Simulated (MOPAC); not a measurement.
# C2H3ClFI (SMILES FC(Cl)CI) at 6 levels

Wanted: a comparison of 6 runs (MNDO, PM3, PM6, PM6-D3H4, PM6-ORG, PM7) of C2H3ClFI. 

The calculation is run with MOPAC 23.2.5.

9 further runs of the same task are left out: 3 that didn't finish, 6 set aside as unsound or not needed.

**1. The molecule**

C2H3ClFI: 8 atoms, total charge 0, spin state singlet. As SMILES, `FC(Cl)CI`. The shape is that of a GFN2-xTB optimisation. This is one conformer, not always the lowest.

Bond lengths: F1–C2 1.354 Å, C2–Cl3 1.793 Å, C2–C4 1.508 Å, C4–I5 2.150 Å, C2–H6 1.096 Å, C4–H7 1.086 Å, C4–H8 1.087 Å. Some angles: F1–C2–Cl3 107.9°, F1–C2–C4 111.0°, Cl3–C2–C4 108.6°, C2–C4–I5 110.7°, F1–C2–H6 107.6°, Cl3–C2–H6 107.8°, C4–C2–H6 113.7°, C2–C4–H7 110.4°, C2–C4–H8 110.3°, I5–C4–H7 107.4°.

**2. Energy and forces at MNDO (run 1)**

c2h3clfi.mop

```
MNDO 1SCF BONDS DISP GRADIENTS AUX(PRECISION=6) THREADS=1
C2H3ClFI

F -0.503010 1 0.114790 1 1.669090 1
C 0.386280 1 0.039060 1 0.651240 1
Cl 1.419540 1 -1.399780 1 0.927000 1
C -0.318360 1 -0.121180 1 -0.672140 1
I -1.351230 1 1.686270 1 -1.207790 1
H 1.027410 1 0.926210 1 0.705000 1
H 0.398560 1 -0.330360 1 -1.460310 1
H -1.059200 1 -0.915010 1 -0.612090 1
```

The run is started by

```sh
mopac c2h3clfi.mop
```

c2h3clfi.out:

```text
MOPAC v23.2.5
MNDO CALCULATION RESULTS
[...]
           Empirical Formula: C2 H3 F Cl I  =     8 atoms
      MOLECULAR POINT GROUP   :   C1
[...]
     SCF FIELD WAS ACHIEVED
[...]
                              SUM =        -45.36901 KCAL/MOL = FINAL HEAT OF FORMATION
          TOTAL ENERGY            =      -1473.86915 EV
          ELECTRONIC ENERGY       =      -3776.50757 EV
          CORE-CORE REPULSION     =       2302.63842 EV
          COSMO AREA              =        136.07 SQUARE ANGSTROMS
          COSMO VOLUME            =        128.83 CUBIC ANGSTROMS
          GRADIENT NORM           =        108.20909          =       38.25769 PER ATOM
          IONIZATION POTENTIAL    =         11.312071 EV
          HOMO LUMO ENERGIES (EV) =        -11.312 -0.911
          NO. OF FILLED LEVELS    =         16
          MOLECULAR WEIGHT        =        208.4016         POINT GROUP:  C1
[...]
                             CARTESIAN COORDINATES
   1    F       -0.503010000     0.114790000     1.669090000
   2    C        0.386280000     0.039060000     0.651240000
   3   Cl        1.419540000    -1.399780000     0.927000000
   4    C       -0.318360000    -0.121180000    -0.672140000
   5    I       -1.351230000     1.686270000    -1.207790000
   6    H        1.027410000     0.926210000     0.705000000
   7    H        0.398560000    -0.330360000    -1.460310000
   8    H       -1.059200000    -0.915010000    -0.612090000
           Empirical Formula: C2 H3 F Cl I  =     8 atoms
      MOLECULAR POINT GROUP   :   C1
[...]
              NET ATOMIC CHARGES AND DIPOLE CONTRIBUTIONS
  ATOM NO.   TYPE          CHARGE      No. of ELECS.   s-Pop       p-Pop
    1          F          -0.210384        7.2104     1.89160     5.31879
    2          C           0.306496        3.6935     1.21183     2.48167
    3         Cl          -0.182400        7.1824     1.98617     5.19623
    4          C          -0.139395        4.1394     1.25316     2.88623
    5          I           0.032740        6.9673     1.97181     4.99545
    6          H           0.061502        0.9385     0.93850
    7          H           0.063673        0.9363     0.93633
    8          H           0.067769        0.9322     0.93223
 DIPOLE           X         Y         Z       TOTAL
 POINT-CHG.    -0.085     1.389    -1.718     2.211
 HYBRID         0.692    -1.091     0.217     1.310
 SUM            0.607     0.298    -1.501     1.646
[...]
 * JOB ENDED NORMALLY *
[...]
```

Run time: 0.04 s. Hardware: 1 thread of Intel Xeon 6975P-C (Granite Rapids), shared host.

**3. Energy and forces at PM3 (run 2)**

job.mop

```
DISP BONDS GRADIENTS 1SCF PM3 AUX(PRECISION=6) T=10M THREADS=1
C2H3ClFI gradient

F     -0.503010 +1     0.114790 +1     1.669090 +1
C      0.386280 +1     0.039060 +1     0.651240 +1
Cl     1.419540 +1    -1.399780 +1     0.927000 +1
C     -0.318360 +1    -0.121180 +1    -0.672140 +1
I     -1.351230 +1     1.686270 +1    -1.207790 +1
H      1.027410 +1     0.926210 +1     0.705000 +1
H      0.398560 +1    -0.330360 +1    -1.460310 +1
H     -1.059200 +1    -0.915010 +1    -0.612090 +1
```

The run is started by

```sh
mopac job.mop
```

job.out:

```text
MOPAC v23.2.5
PM3 CALCULATION RESULTS
[...]
           Empirical Formula: C2 H3 F Cl I  =     8 atoms
      MOLECULAR POINT GROUP   :   C1
[...]
     SCF FIELD WAS ACHIEVED
[...]
                              SUM =        -33.22081 KCAL/MOL = FINAL HEAT OF FORMATION
          TOTAL ENERGY            =      -1328.93044 EV
          ELECTRONIC ENERGY       =      -3568.23851 EV
          CORE-CORE REPULSION     =       2239.30807 EV
          COSMO AREA              =        136.07 SQUARE ANGSTROMS
          COSMO VOLUME            =        128.83 CUBIC ANGSTROMS
          GRADIENT NORM           =         75.86847          =       26.82356 PER ATOM
          IONIZATION POTENTIAL    =          9.687742 EV
          HOMO LUMO ENERGIES (EV) =         -9.688 -1.493
          NO. OF FILLED LEVELS    =         16
          MOLECULAR WEIGHT        =        208.4016         POINT GROUP:  C1
[...]
                             CARTESIAN COORDINATES
   1    F       -0.503010000     0.114790000     1.669090000
   2    C        0.386280000     0.039060000     0.651240000
   3   Cl        1.419540000    -1.399780000     0.927000000
   4    C       -0.318360000    -0.121180000    -0.672140000
   5    I       -1.351230000     1.686270000    -1.207790000
   6    H        1.027410000     0.926210000     0.705000000
   7    H        0.398560000    -0.330360000    -1.460310000
   8    H       -1.059200000    -0.915010000    -0.612090000
           Empirical Formula: C2 H3 F Cl I  =     8 atoms
      MOLECULAR POINT GROUP   :   C1
[...]
              NET ATOMIC CHARGES AND DIPOLE CONTRIBUTIONS
  ATOM NO.   TYPE          CHARGE      No. of ELECS.   s-Pop       p-Pop
    1          F          -0.122863        7.1229     1.77391     5.34895
    2          C           0.064679        3.9353     1.20312     2.73220
    3         Cl          -0.035783        7.0358     1.98448     5.05130
    4          C          -0.093602        4.0936     1.22102     2.87258
    5          I          -0.089283        7.0893     1.99048     5.09880
    6          H           0.091737        0.9083     0.90826
    7          H           0.091400        0.9086     0.90860
    8          H           0.093716        0.9063     0.90628
 DIPOLE           X         Y         Z       TOTAL
 POINT-CHG.     1.046    -0.632    -0.728     1.423
 HYBRID        -0.092     0.311    -0.254     0.411
 SUM            0.954    -0.322    -0.981     1.406
[...]
 * JOB ENDED NORMALLY *
[...]
```

Run time: 0.04 s. Hardware: 1 thread of Intel Xeon 6975P-C (Granite Rapids), shared host.

Runs 3 to 5 aren't shown in full; the table further down has their settings and results.

**4. Energy and forces at PM7 (run 6)**

job.mop

```
PM7 1SCF DISP GRADIENTS BONDS AUX(PRECISION=9) THREADS=1
C2H3ClFI, PM7

F -0.503010 1 0.114790 1 1.669090 1
C 0.386280 1 0.039060 1 0.651240 1
Cl 1.419540 1 -1.399780 1 0.927000 1
C -0.318360 1 -0.121180 1 -0.672140 1
I -1.351230 1 1.686270 1 -1.207790 1
H 1.027410 1 0.926210 1 0.705000 1
H 0.398560 1 -0.330360 1 -1.460310 1
H -1.059200 1 -0.915010 1 -0.612090 1
```

The run is started by

```sh
mopac job.mop
```

job.out:

```text
MOPAC v23.2.5
PM7 CALCULATION RESULTS
[...]
           Empirical Formula: C2 H3 F Cl I  =     8 atoms
      MOLECULAR POINT GROUP   :   C1
[...]
     SCF FIELD WAS ACHIEVED
[...]
                              SUM =        -50.60634 KCAL/MOL = FINAL HEAT OF FORMATION
          TOTAL ENERGY            =      -1242.32571 EV
          ELECTRONIC ENERGY       =      -3482.84705 EV
          CORE-CORE REPULSION     =       2240.52134 EV
          COSMO AREA              =        136.07 SQUARE ANGSTROMS
          COSMO VOLUME            =        128.83 CUBIC ANGSTROMS
          GRADIENT NORM           =         39.02864          =       13.79871 PER ATOM
          IONIZATION POTENTIAL    =          9.389967 EV
          HOMO LUMO ENERGIES (EV) =         -9.390 -0.486
          NO. OF FILLED LEVELS    =         16
          MOLECULAR WEIGHT        =        208.4016         POINT GROUP:  C1
[...]
                             CARTESIAN COORDINATES
   1    F       -0.503010000     0.114790000     1.669090000
   2    C        0.386280000     0.039060000     0.651240000
   3   Cl        1.419540000    -1.399780000     0.927000000
   4    C       -0.318360000    -0.121180000    -0.672140000
   5    I       -1.351230000     1.686270000    -1.207790000
   6    H        1.027410000     0.926210000     0.705000000
   7    H        0.398560000    -0.330360000    -1.460310000
   8    H       -1.059200000    -0.915010000    -0.612090000
           Empirical Formula: C2 H3 F Cl I  =     8 atoms
      MOLECULAR POINT GROUP   :   C1
[...]
              NET ATOMIC CHARGES AND DIPOLE CONTRIBUTIONS
  ATOM NO.   TYPE          CHARGE      No. of ELECS.   s-Pop       p-Pop       d-Pop
    1          F          -0.175255        7.1753     1.96897     5.20628
    2          C           0.153660        3.8463     1.14380     2.70254
    3         Cl          -0.149884        7.1499     1.98655     5.15568     0.00765
    4          C          -0.377938        4.3779     1.10364     3.27429
    5          I           0.014816        6.9852     1.93010     5.04727     0.00782
    6          H           0.161220        0.8388     0.83878
    7          H           0.184758        0.8152     0.81524
    8          H           0.188624        0.8114     0.81138
 DIPOLE           X         Y         Z       TOTAL
 POINT-CHG.     0.358     0.875    -1.762     2.000
 HYBRID         0.050    -0.591     0.352     0.690
 SUM            0.408     0.284    -1.410     1.495
[...]
 * JOB ENDED NORMALLY *
[...]
```

It took 0.04 s on 1 thread of Intel Xeon 6975P-C (Granite Rapids), shared host.

**5. All runs side by side**

```
run     level  heat of formation (kcal/mol)  dipole moment (D)  HOMO energy (eV)  LUMO energy (eV)  wall time
  1      MNDO                        -45.37               1.65            -11.31             -0.91     0.04 s
  2       PM3                        -33.22               1.41             -9.69             -1.49     0.04 s
  3       PM6                        -52.60               1.53            -10.34             -1.68     0.04 s
  4  PM6-D3H4                        -51.24               1.53            -10.34             -1.68     0.04 s
  5   PM6-ORG                        -54.31               1.53             -9.81             -1.08     0.04 s
  6       PM7                        -50.61               1.50             -9.39             -0.49     0.04 s
```

**6. Results**

```
                                        quantity           value
                             run 6: total energy    -45.65463 Eh
                            run 6: dipole moment          1.50 D
                              run 6: HOMO energy        -9.39 eV
                              run 6: LUMO energy        -0.49 eV
                            run 6: HOMO–LUMO gap         8.90 eV
                        run 6: dispersion energy    -2.29 kJ/mol
run 6: heat of formation at this unrelaxed shape  -50.6 kcal/mol
                 run 6: largest force on an atom      0.799 eV/Å
```

What this shows: The dipole moment (its size) runs from 1.41 D (PM3) to 1.65 D (MNDO). The HOMO–LUMO gap runs from 8.20 eV (PM3) to 10.40 eV (MNDO). Force-field and semi-empirical energies have zeros of their own, so their totals don't compare. All runs together took 0.24 s, the longest 0.04 s.
